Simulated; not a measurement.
**TlS: which structure is lowest**

2 trial structures of TlS are relaxed, then compared.

Computed with an electronic-structure code (DFT PBE, scalar-relativistic, plane waves, PAW, unless a step's input says otherwise).

### 1 Starting point

The structure is monoclinic, space group C2/c (No. 15). The conventional cell has a = 6.356 Å, b = 4.644 Å, c = 6.960 Å, α = 90.00°, β = 99.54°, γ = 90.00°. Tl (site symmetry -1) is surrounded by 4 S at 2.65 to 2.66 Å. S (site symmetry 2) has 4 Tl at 2.65 to 2.66 Å as nearest neighbours.

As a file:

```cif
data_structure
_symmetry_space_group_name_H-M 'C2/c'
_symmetry_Int_Tables_number 15
_cell_length_a 6.3557
_cell_length_b 4.6444
_cell_length_c 6.9597
_cell_angle_alpha 90.000
_cell_angle_beta 99.540
_cell_angle_gamma 90.000
_cell_volume 202.60
loop_
_atom_site_label
_atom_site_type_symbol
_atom_site_symmetry_multiplicity
_atom_site_Wyckoff_symbol
_atom_site_fract_x
_atom_site_fract_y
_atom_site_fract_z
_atom_site_occupancy
Tl1 Tl 4 c 0.25000 0.25000 0.00000 1
S1 S 4 e 0.50000 0.91840 0.25000 1
```

This is candidate A: tenorite type (C2/c, No. 15).

### 2 Quick check of gap, pressure and forces (candidate A)

File input.yaml:

```yaml
crystal:
  lattice:
    - [3.1778517697, -2.3222058345, 0.0]
    - [3.1778517697, 2.3222058345, 0.0]
    - [-1.1534766701, 0.0, 6.8634460492]
  atoms:
    - { symbol: Tl, position: [0.0, 0.5, 0.0] }
    - { symbol: Tl, position: [0.5, 0.0, 0.5] }
    - { symbol: S, position: [0.5816, 0.4184, 0.25] }
    - { symbol: S, position: [0.4184, 0.5816, 0.75] }
basis:
  ecutwfc: 420
kpoints:
  mp_grid: { grid: [6, 6, 4] }
hamiltonian:
  xc: pbe
scf:
  occupations: { method: gaussian, width: 0.1 }
  lower_state_search: "off"
output:
  forces: true
  stress: true
  eigenvalues: true
```

Command:

```
dft run input.yaml --threads 1 --pin off --max-ram 2560MiB --backend cpu --events-out ev --progress --plain --runs-dir out
```

Standard output (excerpt; [...] marks lines left out):

```text
[...]
SCF converged after 6 iterations
Free energy (F): -24691.883235 eV
[...]
E sigma→0 (E₀):  -24691.878104 eV
Entropy (-TS):   -0.010261 eV (-2.565 meV/atom)
Fermi energy:    8.254235 eV
[...]
--- Forces (eV/Å), atoms counted from 1 ---
  atom   1  Tl    -0.00000000     0.00000000    -0.00000000
  atom   2  Tl    -0.00000000     0.00000000     0.00000000
  atom   3  S      0.00000000    -1.03406086    -0.00000000
  atom   4  S      0.00000000     1.03406086     0.00000000
[...]
--- Stress (GPa, compression-positive) ---
        8.836430       0.000000      -0.159464
        0.000000       3.431258      -0.000000
       -0.159464      -0.000000      13.450327
  P = ⅓ Tr σ = 8.5727 GPa (85.727 kbar)
--- Band table (eV; the first three rows and the last of 47) ---
  k-point 0: bands = ["-6.1621", "-4.7680", "-3.5764", "-3.5237", "-3.4507", "-3.3199", "-3.3061", "-3.2645", "-3.2488", "-3.2059", "-3.1903", "-3.0645", "0.3826", "4.5969", "5.2211", "5.3448", "5.6443", "6.6713", "6.9195", "9.5990", "10.1082", "12.3307", "13.1863"]
[...]
```

It took 8.1 s on 1 thread of Intel Xeon Platinum 8259CL at 2.50GHz (Skylake/Cascade Lake), shared host; peak memory 0.44 GiB.

From the probe: pressure 8.6 GPa, largest force 1.03 eV/Å, gap on this mesh none (metal). With stress or forces this large, a rough relaxation on a coarse mesh goes ahead of the careful one.

### 3 A loose first relaxation (candidate A)

input.yaml, as its differences from that of step 2:

```diff
@@ -23 +23,6 @@
   eigenvalues: true
+relax:
+  adjacent_minimum: "off"
+  f_tol: 0.04
+  max_steps: 70
+  cell: { stress_tol: 0.4 }
```

Command:

```
dft run input.yaml --threads 1 --pin off --max-ram 2560MiB --backend cpu --events-out ev --progress --plain --runs-dir out
```

Standard output:

```text
Warning: RAYON_NUM_THREADS=1 ignored (pool sized by the plan → 1); use --threads N
Engine: dft, x86_64-unknown-linux-gnu
Pseudopotentials: kind: paw
Pseudopotential: Tl, paw, valence charge 13, recommended cutoff 420 eV (normal), Tl.paw
Pseudopotential: S, paw, valence charge 6, recommended cutoff 420 eV (normal), S.paw
Functional definition: PBE
  parameter kappa = 0.804
  parameter beta = 0.06672455060314922
  exchange = pbe_x(kappa = kappa, mu = beta*pi^2/3)
  correlation = pbe_c(beta = beta)
Crystal: 4 atoms, lattice volume = 101.299 Å³
Basis set: ecut = 420 eV, 2007 PW (Γ), exchange–correlation on 54×54×96 points (8 copies of the dense FFT grid, shifted against one another)
Bands: 23, of which v1, the nominal top of the filled ones, is band 19 counted from 1 (18 counted from 0)
Symmetry: 4 space group operations
Space group: C2/c (ITA 15), of the structure as read, at distance tolerance 4.7e-5 Å
k-points: 47 of 144
Non-local potential: Tl, projectors of the file, l = 0: 2, l = 1: 2, l = 2: 2, l = 3: 1
Non-local potential: S, projectors of the file, l = 0: 2, l = 1: 2, l = 2: 2
PAW form: soft (Blöchl's): semilocal exchange-correlation on the pseudo side does not see the compensation charge
PAW one-centre angular grid: Tl, 590 points (default); XC on 64 Gauss nodes
PAW one-centre angular grid: S, 110 points (default); XC on 64 Gauss nodes
Initial density: superposition of atomic densities (neutral atoms: chi_scale 0, normalization atom), corrected by the library's trained network
Initial wavefunctions: pseudopotential atomic-orbital guess
Functional: x = pbe(κ = 0.804, μ = 0.2195149727645171), c = pbe(β = 0.06672455060314922)
SCF iter   1: F=—  HF=-24691.881897 eV  |F-HF|=—  |Δ(HF+E_count)|=         —  Δρ=1.97e-3  dr2=3.28e-3  ethr=1.77e-3  ⟨swp⟩=5.7  Hψ=4904  notcnv=0
preconditioner: auto → Kerker (q_TF=auto, 2.317 Å⁻¹)  [metal: Δε(μ)=0.058 eV  Ē_g=11.347 eV  σ=0.100 eV  W_gap=0.31  n_scr=20 (ndim 8)  ℏωp=22.7 eV  f_vac=0.000  D(μ)=2.02/eV (n_scr^D=12)]
SCF iter   2: F=—  HF=-24691.883140 eV  |F-HF|=—  |Δ(HF+E_count)|=   1.24e-3  Δρ=1.08e-3  dr2=1.04e-3  ethr=8.64e-6  ⟨swp⟩=2.3  Hψ=2215  notcnv=0
SCF iter   3: F=—  HF=-24691.883176 eV  |F-HF|=—  |Δ(HF+E_count)|=   3.61e-5  Δρ=1.63e-4  dr2=3.82e-5  ethr=2.74e-6  ⟨swp⟩=2.0  Hψ=1744  notcnv=0
SCF iter   4: F=—  HF=-24691.883233 eV  |F-HF|=—  |Δ(HF+E_count)|=   5.73e-5  Δρ=5.79e-5  dr2=5.42e-6  ethr=1.01e-7  ⟨swp⟩=2.8  Hψ=1881  notcnv=0
SCF iter   5: F=—  HF=-24691.883235 eV  |F-HF|=—  |Δ(HF+E_count)|=   1.36e-6  Δρ=1.81e-5  dr2=3.67e-7  ethr=1.43e-8  ⟨swp⟩=2.6  Hψ=1758  notcnv=0
SCF iter   6: F=-24691.883235 eV  HF=-24691.883235 eV  |F-HF|=3.82e-8  |Δ(HF+E_count)|=   3.15e-7  Δρ=6.25e-6  dr2=3.66e-8  ethr=2.63e-10  ⟨swp⟩=5.0  Hψ=4856  notcnv=0
SCF 1 converged in 6 iterations: F = -24691.883235 eV  dr2 = 3.66e-8
relax step   1: F+E_penalty+E_count = -24691.88323510 eV  Δ(F+E_penalty+E_count) = +0.000e0 eV  max|allowed force component| = 1.034e0 eV/Å  Δτ_max = 0.0000 Å  P = +8.573 GPa  Ω = 101.299 Å³  (6 SCF iters, dr2 threshold 1.00e-7 eV, accepted)
Crystal: 4 atoms, lattice volume = 109.823 Å³
Basis set: ecut = 420 eV, 2137 PW (Γ), exchange–correlation on 54×54×96 points (8 copies of the dense FFT grid, shifted against one another)
Initial density: handed on by an earlier stage of this run
Initial wavefunctions: those handed on with the density
iter 1 solved again at ethr=5.32e-5 eV; its pass at ethr=3.10e-3 eV (dr2=2.02e-2 eV) is discarded
SCF iter   1: F=—  HF=-24692.469191 eV  |F-HF|=—  |Δ(HF+E_count)|=         —  Δρ=5.20e-3  dr2=2.04e-2  ethr=5.32e-5  ⟨swp⟩=1.1  Hψ=7168  notcnv=0
preconditioner: auto → Kerker (q_TF=auto, 2.286 Å⁻¹)  [metal: Δε(μ)=0.012 eV  Ē_g=11.051 eV  σ=0.100 eV  W_gap=0.07  n_scr=22 (ndim 8)  ℏωp=21.8 eV  f_vac=0.004  D(μ)=2.14/eV (n_scr^D=12)]
SCF iter   2: F=—  HF=-24692.466800 eV  |F-HF|=—  |Δ(HF+E_count)|=   2.39e-3  Δρ=2.89e-3  dr2=6.78e-3  ethr=5.32e-5  ⟨swp⟩=1.0  Hψ=1081  notcnv=0
SCF iter   3: F=—  HF=-24692.466314 eV  |F-HF|=—  |Δ(HF+E_count)|=   4.85e-4  Δρ=4.53e-4  dr2=3.78e-4  ethr=1.78e-5  ⟨swp⟩=2.5  Hψ=1986  notcnv=0
SCF iter   4: F=—  HF=-24692.466267 eV  |F-HF|=—  |Δ(HF+E_count)|=   4.73e-5  Δρ=1.63e-4  dr2=5.22e-5  ethr=9.95e-7  ⟨swp⟩=2.1  Hψ=1348  notcnv=0
SCF iter   5: F=—  HF=-24692.466288 eV  |F-HF|=—  |Δ(HF+E_count)|=   2.12e-5  Δρ=3.79e-5  dr2=2.25e-6  ethr=1.37e-7  ⟨swp⟩=2.0  Hψ=1450  notcnv=0
SCF iter   6: F=-24692.466291 eV  HF=-24692.466291 eV  |F-HF|=1.23e-7  |Δ(HF+E_count)|=   2.19e-6  Δρ=1.14e-5  dr2=2.71e-7  ethr=1.05e-9  ⟨swp⟩=6.1  Hψ=5013  notcnv=0
SCF 2 converged in 6 iterations: F = -24692.466291 eV  dr2 = 2.71e-7
relax step   2: F+E_penalty+E_count = -24692.46629067 eV  Δ(F+E_penalty+E_count) = -5.831e-1 eV  max|allowed force component| = 6.664e-1 eV/Å  Δτ_max = 0.1211 Å  P = +2.341 GPa  Ω = 109.823 Å³  energy of the carried Pulay correction = -1.906e-3 eV  (6 SCF iters, dr2 threshold 4.00e-7 eV, accepted)
Crystal: 4 atoms, lattice volume = 111.033 Å³
Basis set: ecut = 420 eV, 2169 PW (Γ), exchange–correlation on 54×54×96 points (8 copies of the dense FFT grid, shifted against one another)
iter 1 solved again at ethr=9.18e-5 eV; its pass at ethr=3.10e-3 eV (dr2=3.49e-2 eV) is discarded
SCF iter   1: F=—  HF=-24692.754282 eV  |F-HF|=—  |Δ(HF+E_count)|=         —  Δρ=6.63e-3  dr2=3.51e-2  ethr=9.18e-5  ⟨swp⟩=1.0  Hψ=6687  notcnv=0
preconditioner: auto → Kerker (q_TF=auto, 2.282 Å⁻¹)  [metal: Δε(μ)=0.011 eV  Ē_g=11.000 eV  σ=0.100 eV  W_gap=0.06  n_scr=26 (ndim 8)  ℏωp=21.7 eV  f_vac=0.005  D(μ)=2.64/eV (n_scr^D=20)]
SCF iter   2: F=—  HF=-24692.750059 eV  |F-HF|=—  |Δ(HF+E_count)|=   4.22e-3  Δρ=3.73e-3  dr2=1.31e-2  ethr=9.18e-5  ⟨swp⟩=1.0  Hψ=1081  notcnv=0
SCF iter   3: F=—  HF=-24692.748555 eV  |F-HF|=—  |Δ(HF+E_count)|=   1.50e-3  Δρ=6.23e-4  dr2=8.85e-4  ethr=3.45e-5  ⟨swp⟩=2.3  Hψ=1990  notcnv=0
SCF iter   4: F=—  HF=-24692.748626 eV  |F-HF|=—  |Δ(HF+E_count)|=   7.03e-5  Δρ=1.65e-4  dr2=5.86e-5  ethr=2.33e-6  ⟨swp⟩=2.0  Hψ=1365  notcnv=0
SCF iter   5: F=—  HF=-24692.748488 eV  |F-HF|=—  |Δ(HF+E_count)|=   1.38e-4  Δρ=5.27e-5  dr2=4.52e-6  ethr=1.54e-7  ⟨swp⟩=2.5  Hψ=1684  notcnv=0
SCF iter   6: F=-24692.748492 eV  HF=-24692.748492 eV  |F-HF|=3.03e-7  |Δ(HF+E_count)|=   3.69e-6  Δρ=1.57e-5  dr2=3.91e-7  ethr=1.05e-9  ⟨swp⟩=3.8  Hψ=5241  notcnv=0
SCF 3 converged in 6 iterations: F = -24692.748492 eV  dr2 = 3.91e-7
relax step   3: F+E_penalty+E_count = -24692.74849196 eV  Δ(F+E_penalty+E_count) = -2.822e-1 eV  max|allowed force component| = 5.338e-1 eV/Å  Δτ_max = 0.1949 Å  P = -0.196 GPa  Ω = 111.033 Å³  energy of the carried Pulay correction = -2.165e-3 eV  (6 SCF iters, dr2 threshold 4.00e-7 eV, accepted)
Crystal: 4 atoms, lattice volume = 107.899 Å³
Basis set: ecut = 420 eV, 2119 PW (Γ), exchange–correlation on 54×54×96 points (8 copies of the dense FFT grid, shifted against one another)
iter 1 solved again at ethr=7.85e-5 eV; its pass at ethr=3.10e-3 eV (dr2=2.98e-2 eV) is discarded
SCF iter   1: F=—  HF=-24692.966289 eV  |F-HF|=—  |Δ(HF+E_count)|=         —  Δρ=6.14e-3  dr2=2.99e-2  ethr=7.85e-5  ⟨swp⟩=1.0  Hψ=7074  notcnv=0
preconditioner: auto → Kerker (q_TF=auto, 2.293 Å⁻¹)  [metal: Δε(μ)=0.055 eV  Ē_g=11.116 eV  σ=0.100 eV  W_gap=0.30  n_scr=24 (ndim 8)  ℏωp=22.0 eV  f_vac=0.004  D(μ)=1.94/eV (n_scr^D=12)]
SCF iter   2: F=—  HF=-24692.963153 eV  |F-HF|=—  |Δ(HF+E_count)|=   3.14e-3  Δρ=3.52e-3  dr2=1.16e-2  ethr=7.85e-5  ⟨swp⟩=1.0  Hψ=1081  notcnv=0
SCF iter   3: F=—  HF=-24692.962126 eV  |F-HF|=—  |Δ(HF+E_count)|=   1.03e-3  Δρ=6.12e-4  dr2=8.80e-4  ethr=3.06e-5  ⟨swp⟩=2.0  Hψ=1976  notcnv=0
SCF iter   4: F=—  HF=-24692.962195 eV  |F-HF|=—  |Δ(HF+E_count)|=   6.88e-5  Δρ=1.63e-4  dr2=4.72e-5  ethr=2.32e-6  ⟨swp⟩=2.0  Hψ=1396  notcnv=0
SCF iter   5: F=—  HF=-24692.962233 eV  |F-HF|=—  |Δ(HF+E_count)|=   3.84e-5  Δρ=4.82e-5  dr2=3.69e-6  ethr=1.24e-7  ⟨swp⟩=2.2  Hψ=1561  notcnv=0
SCF iter   6: F=-24692.962237 eV  HF=-24692.962236 eV  |F-HF|=2.24e-7  |Δ(HF+E_count)|=   3.15e-6  Δρ=1.39e-5  dr2=2.77e-7  ethr=1.05e-9  ⟨swp⟩=6.8  Hψ=5202  notcnv=0
SCF 4 converged in 6 iterations: F = -24692.962237 eV  dr2 = 2.77e-7
relax step   4: F+E_penalty+E_count = -24692.96223661 eV  Δ(F+E_penalty+E_count) = -2.137e-1 eV  max|allowed force component| = 4.139e-1 eV/Å  Δτ_max = 0.2000 Å  P = -0.779 GPa  Ω = 107.899 Å³  energy of the carried Pulay correction = -1.490e-3 eV  (6 SCF iters, dr2 threshold 4.00e-7 eV, accepted)
Crystal: 4 atoms, lattice volume = 101.850 Å³
Basis set: ecut = 420 eV, 1985 PW (Γ), exchange–correlation on 54×54×96 points (8 copies of the dense FFT grid, shifted against one another)
iter 1 solved again at ethr=6.73e-5 eV; its pass at ethr=3.10e-3 eV (dr2=2.56e-2 eV) is discarded
SCF iter   1: F=—  HF=-24693.116866 eV  |F-HF|=—  |Δ(HF+E_count)|=         —  Δρ=5.76e-3  dr2=2.54e-2  ethr=6.73e-5  ⟨swp⟩=1.2  Hψ=7163  notcnv=0
preconditioner: auto → Kerker (q_TF=auto, 2.315 Å⁻¹)  [metal: Δε(μ)=0.074 eV  Ē_g=11.349 eV  σ=0.100 eV  W_gap=0.39  n_scr=24 (ndim 8)  ℏωp=22.7 eV  f_vac=0.000  D(μ)=2.27/eV (n_scr^D=16)]
SCF iter   2: F=—  HF=-24693.114811 eV  |F-HF|=—  |Δ(HF+E_count)|=   2.05e-3  Δρ=3.39e-3  dr2=1.01e-2  ethr=6.69e-5  ⟨swp⟩=1.0  Hψ=1081  notcnv=0
SCF iter   3: F=—  HF=-24693.114104 eV  |F-HF|=—  |Δ(HF+E_count)|=   7.07e-4  Δρ=5.55e-4  dr2=6.49e-4  ethr=2.65e-5  ⟨swp⟩=1.9  Hψ=1894  notcnv=0
SCF iter   4: F=—  HF=-24693.114161 eV  |F-HF|=—  |Δ(HF+E_count)|=   5.64e-5  Δρ=1.63e-4  dr2=3.99e-5  ethr=1.71e-6  ⟨swp⟩=2.1  Hψ=1451  notcnv=0
SCF iter   5: F=—  HF=-24693.114328 eV  |F-HF|=—  |Δ(HF+E_count)|=   1.68e-4  Δρ=4.68e-5  dr2=3.18e-6  ethr=1.05e-7  ⟨swp⟩=3.0  Hψ=1990  notcnv=0
SCF iter   6: F=-24693.114332 eV  HF=-24693.114331 eV  |F-HF|=1.82e-7  |Δ(HF+E_count)|=   2.91e-6  Δρ=1.31e-5  dr2=2.11e-7  ethr=1.05e-9  ⟨swp⟩=6.3  Hψ=5304  notcnv=0
SCF 5 converged in 6 iterations: F = -24693.114332 eV  dr2 = 2.11e-7
relax step   5: F+E_penalty+E_count = -24693.11433156 eV  Δ(F+E_penalty+E_count) = -1.521e-1 eV  max|allowed force component| = 1.391e-1 eV/Å  Δτ_max = 0.2000 Å  P = +0.129 GPa  Ω = 101.850 Å³  energy of the carried Pulay correction = -1.279e-4 eV  (6 SCF iters, dr2 threshold 4.00e-7 eV, accepted)
Crystal: 4 atoms, lattice volume = 101.516 Å³
Basis set: ecut = 420 eV, 1969 PW (Γ), exchange–correlation on 54×54×96 points (8 copies of the dense FFT grid, shifted against one another)
iter 1 solved again at ethr=7.22e-6 eV; its pass at ethr=3.10e-3 eV (dr2=2.74e-3 eV) is discarded
SCF iter   1: F=—  HF=-24693.124932 eV  |F-HF|=—  |Δ(HF+E_count)|=         —  Δρ=1.91e-3  dr2=2.82e-3  ethr=7.22e-6  ⟨swp⟩=2.3  Hψ=6821  notcnv=0
preconditioner: auto → Kerker (q_TF=auto, 2.316 Å⁻¹)  [metal: Δε(μ)=0.021 eV  Ē_g=11.350 eV  σ=0.100 eV  W_gap=0.12  n_scr=24 (ndim 8)  ℏωp=22.7 eV  f_vac=0.002  D(μ)=2.50/eV (n_scr^D=20)]
SCF iter   2: F=—  HF=-24693.124641 eV  |F-HF|=—  |Δ(HF+E_count)|=   2.92e-4  Δρ=1.11e-3  dr2=1.08e-3  ethr=7.22e-6  ⟨swp⟩=1.0  Hψ=1081  notcnv=0
SCF iter   3: F=—  HF=-24693.124529 eV  |F-HF|=—  |Δ(HF+E_count)|=   1.12e-4  Δρ=1.72e-4  dr2=5.87e-5  ethr=2.83e-6  ⟨swp⟩=2.3  Hψ=1972  notcnv=0
SCF iter   4: F=—  HF=-24693.124624 eV  |F-HF|=—  |Δ(HF+E_count)|=   9.52e-5  Δρ=4.28e-5  dr2=3.01e-6  ethr=1.54e-7  ⟨swp⟩=2.0  Hψ=1390  notcnv=0
SCF iter   5: F=-24693.124625 eV  HF=-24693.124625 eV  |F-HF|=1.65e-7  |Δ(HF+E_count)|=   1.03e-6  Δρ=1.36e-5  dr2=2.55e-7  ethr=1.05e-9  ⟨swp⟩=6.4  Hψ=5201  notcnv=0
SCF 6 converged in 5 iterations: F = -24693.124625 eV  dr2 = 2.55e-7
relax step   6: F+E_penalty+E_count = -24693.12462502 eV  Δ(F+E_penalty+E_count) = -1.029e-2 eV  max|allowed force component| = 8.080e-3 eV/Å  Δτ_max = 0.0624 Å  P = -0.008 GPa  Ω = 101.516 Å³  energy of the carried Pulay correction = -5.053e-5 eV  (5 SCF iters, dr2 threshold 4.00e-7 eV, accepted)
Basis set: ecut = 420 eV, 1969 PW (Γ), exchange–correlation on 60×60×96 points (8 copies of the dense FFT grid, shifted against one another)
Initial wavefunctions: pseudopotential atomic-orbital guess (no wavefunctions were taken with the density)
iter 1 solved again at ethr=4.83e-8 eV; its pass at ethr=3.10e-3 eV (dr2=1.84e-5 eV) is discarded
SCF iter   1: F=—  HF=-24693.126099 eV  |F-HF|=—  |Δ(HF+E_count)|=         —  Δρ=1.39e-4  dr2=2.35e-6  ethr=4.83e-8  ⟨swp⟩=3.1  Hψ=7929  notcnv=0
preconditioner: auto → Kerker (q_TF=auto, 2.316 Å⁻¹)  [metal: Δε(μ)=0.017 eV  Ē_g=11.347 eV  σ=0.100 eV  W_gap=0.09  n_scr=24 (ndim 8)  ℏωp=22.7 eV  f_vac=0.003  D(μ)=2.48/eV (n_scr^D=20)]
SCF iter   2: F=—  HF=-24693.126245 eV  |F-HF|=—  |Δ(HF+E_count)|=   1.46e-4  Δρ=7.41e-5  dr2=7.16e-7  ethr=6.20e-9  ⟨swp⟩=2.9  Hψ=2042  notcnv=0
SCF iter   3: F=—  HF=-24693.126253 eV  |F-HF|=—  |Δ(HF+E_count)|=   7.62e-6  Δρ=4.53e-6  dr2=2.72e-8  ethr=1.88e-9  ⟨swp⟩=2.0  Hψ=1977  notcnv=0
SCF iter   4: F=—  HF=-24693.126253 eV  |F-HF|=—  |Δ(HF+E_count)|=   2.02e-8  Δρ=1.73e-6  dr2=5.23e-9  ethr=7.16e-11  ⟨swp⟩=2.0  Hψ=1416  notcnv=0
SCF iter   5: F=-24693.126253 eV  HF=-24693.126253 eV  |F-HF|=2.91e-11  |Δ(HF+E_count)|=   3.59e-9  Δρ=3.15e-7  dr2=9.29e-11  ethr=6.74e-12  ⟨swp⟩=4.2  Hψ=4095  notcnv=0
SCF 7 converged in 5 iterations: F = -24693.126253 eV  dr2 = 9.29e-11
relax step   7: F+E_penalty+E_count = -24693.12625272 eV  Δ(F+E_penalty+E_count) = -1.628e-3 eV  max|allowed force component| = 8.043e-3 eV/Å  Δτ_max = 0.0000 Å  P = +0.003 GPa  Ω = 101.516 Å³  stress off target by 8.13e-2 GPa  SCF on the basis re-selected at this cell (its energy is not comparable with the rows above)  (5 SCF iters)
basis re-selected at this cell: Δ(F+E_penalty+E_count) = -1.628e-3 eV, ΔP = +0.011 GPa vs the last step (what re-selecting the basis moved, of the pressure what is left beyond the Pulay correction that the steps carried, after the strain that the cell walked since its last selection, with what the two solves' SCF thresholds leave and, on support functions, any second-order correction that the steps lacked; it is no measure of the basis error at this ecutwfc). The dense FFT grid was sized anew with the basis: this SCF ran on 30×30×48 points, the steps before it on 27×27×48, so part of this shift can come from that change (see relax.cell in the input reference). This SCF's stress stands 8.13e-2 GPa from its target on what of the cell is left free (relax.cell.stress_tol is 4.00e-1 GPa) and its largest allowed force component is 8.04e-3 eV/Å (relax.f_tol is 4.00e-2 eV/Å): within both
SCF converged after 5 iterations
Free energy (F): -24693.126253 eV
Harris-Foulkes:  -24693.126253 eV  (|F-HF|=2.91e-11)
Internal energy: -24693.113864 eV  (E = F + TS)
E sigma→0 (E₀):  -24693.120058 eV
Entropy (-TS):   -0.012389 eV (-3.097 meV/atom)
Fermi energy:    7.505401 eV
--- Per-component energies (eV) ---
  E_band       = -20.842092
  E_kinetic    = 879.910493
  E_local      = -2153.418646  (includes V_loc(G=0)·N_el)
  E_nonlocal   = 693.234099
  E_hartree    = 788.022317
  E_xc         = -652.410369
  E_vxc        = -455.006326  (∫ρ·V_xc dr)
  E_paw        = -21532.968155  (= ΣΔE_a)
  E_vpaw       = -561.606292  (= ΣTr[D̂ρ^β])
  E_aug_tail   = 0.000072  (compensation charges beyond the density's cutoff)
  E_ewald      = -2715.483675
  E_smearing   = -0.012389  (= −TS)
  E_closure    = 0.000000  (closes the sum)
  Σ components = -24693.126253   (vs F -24693.126253, Δ=0.00e0)
--- Forces (eV/Å), atoms counted from 1 ---
  atom   1  Tl     0.00000000     0.00000000    -0.00000000
  atom   2  Tl     0.00000000     0.00000000     0.00000000
  atom   3  S      0.00000000    -0.00804277     0.00000000
  atom   4  S     -0.00000000     0.00804277     0.00000000
  max |Σ_I F_I| component: 5.05e-29 eV/Å
--- Stress (GPa, compression-positive) ---
        0.056534       0.000000       0.053379
        0.000000      -0.013642       0.000000
        0.053379       0.000000      -0.033622
  P = ⅓ Tr σ = 0.0031 GPa (0.031 kbar)
--- Band table (eV; the first three rows and the last of 47) ---
  k-point 0: bands = ["-5.5304", "-4.5551", "-3.4347", "-3.3694", "-3.3143", "-3.2977", "-3.2959", "-3.2584", "-3.2531", "-3.2384", "-3.1735", "-3.1545", "0.8778", "4.0433", "5.4786", "6.0196", "6.0873", "6.2952", "6.4464", "9.3461", "9.4299", "11.1459", "11.7380"]
  k-point 1: bands = ["-5.4167", "-4.7409", "-3.3977", "-3.3552", "-3.3040", "-3.2943", "-3.2930", "-3.2718", "-3.2577", "-3.2345", "-3.1851", "-3.1740", "1.2267", "3.2654", "5.7873", "6.0528", "6.2461", "6.3271", "6.6296", "8.6164", "10.2484", "11.4736", "12.2034"]
  k-point 2: bands = ["-5.1114", "-5.1114", "-3.3305", "-3.3305", "-3.3213", "-3.3213", "-3.2914", "-3.2914", "-3.2198", "-3.2198", "-3.2120", "-3.2120", "2.1219", "2.1219", "6.0642", "6.0642", "6.1420", "6.1420", "7.6869", "7.6869", "11.5258", "11.5258", "12.3836"]
  k-point 46: bands = ["-4.9314", "-4.9314", "-3.2815", "-3.2815", "-3.2709", "-3.2709", "-3.2044", "-3.2044", "-3.1510", "-3.1510", "-2.7367", "-2.7367", "1.5289", "1.5289", "4.8076", "4.8076", "5.3440", "5.3440", "6.6782", "6.6782", "11.6783", "11.6783", "12.9663"]
--- Relaxed structure (6 steps of the walk, 6 accepted, 1 SCFs on fresh bases) ---
  F+E_penalty+E_count = -24693.12625272 eV   max|allowed force component| = 8.043e-3 eV/Å   (the final SCF, on the basis selected at the relaxed cell)
  cell:  # Å, volume = 101.5164 Å³
    - [3.5071826630886607, -2.140870457437398, -0.15906791671191337]
    - [3.5071826630886607, 2.140870457437398, -0.15906791671191337]
    - [-1.6165661007680623, 9.978958126027455e-18, 6.833485227801385]
  atoms:
    - { symbol: Tl, position: [4.163336342344337e-17, 0.49999999999999994, 1.734723475976807e-18] }
    - { symbol: Tl, position: [0.49999999999999994, 9.71445146547012e-17, 0.49999999999999994] }
    - { symbol: S, position: [0.7491880851399483, 0.2508119148600517, 0.24999999999999997] }
    - { symbol: S, position: [0.2508119148600518, 0.7491880851399483, 0.75] }
```

Run time: 77 s. Hardware: 1 thread of Intel Xeon Platinum 8259CL at 2.50GHz (Skylake/Cascade Lake), shared host; peak memory 0.47 GiB.

Relaxation path:

| step | energy from step 1 (eV/cell) | largest force component (eV/Å) | pressure (GPa) | volume (Å³) |
| --- | --- | --- | --- | --- |
| 1 | 0.0000 | 1.0341 | 8.57 | 101.30 |
| 2 | -0.5831 | 0.6664 | 2.34 | 109.82 |
| 3 | -0.8653 | 0.5338 | -0.20 | 111.03 |
| 4 | -1.0790 | 0.4139 | -0.78 | 107.90 |
| 5 | -1.2311 | 0.1391 | 0.13 | 101.85 |
| 6 | -1.2414 | 0.0081 | -0.01 | 101.52 |
| 7 | -1.2430 | 0.0080 | 0.00 | 101.52 |

Step 1 is the start. Step 7 repeats the geometry before it on a plane-wave basis chosen anew for that cell, so its energy need not be comparable with the rows above.

Lengths and angles in the start's conventional setting:

|  | before | after | change |
| --- | --- | --- | --- |
| a (Å) | 6.356 | 7.022 | +10.5 % |
| b (Å) | 4.644 | 4.282 | -7.8 % |
| c (Å) | 6.960 | 7.022 | +0.9 % |
| β (°) | 99.54 | 105.91 | +6.4 % |
| volume (Å³/atom) | 25.32 | 25.38 | +0.2 % |
| shortest distance (Å) | 2.647 | 2.802 | +5.9 % |
| space group (0.01 Å) | C2/c | Immm | changed |

Forces and stress were held to the start's 4 operations: a distortion of lower symmetry was not tested.

(Part 1 of 4 ends here.)
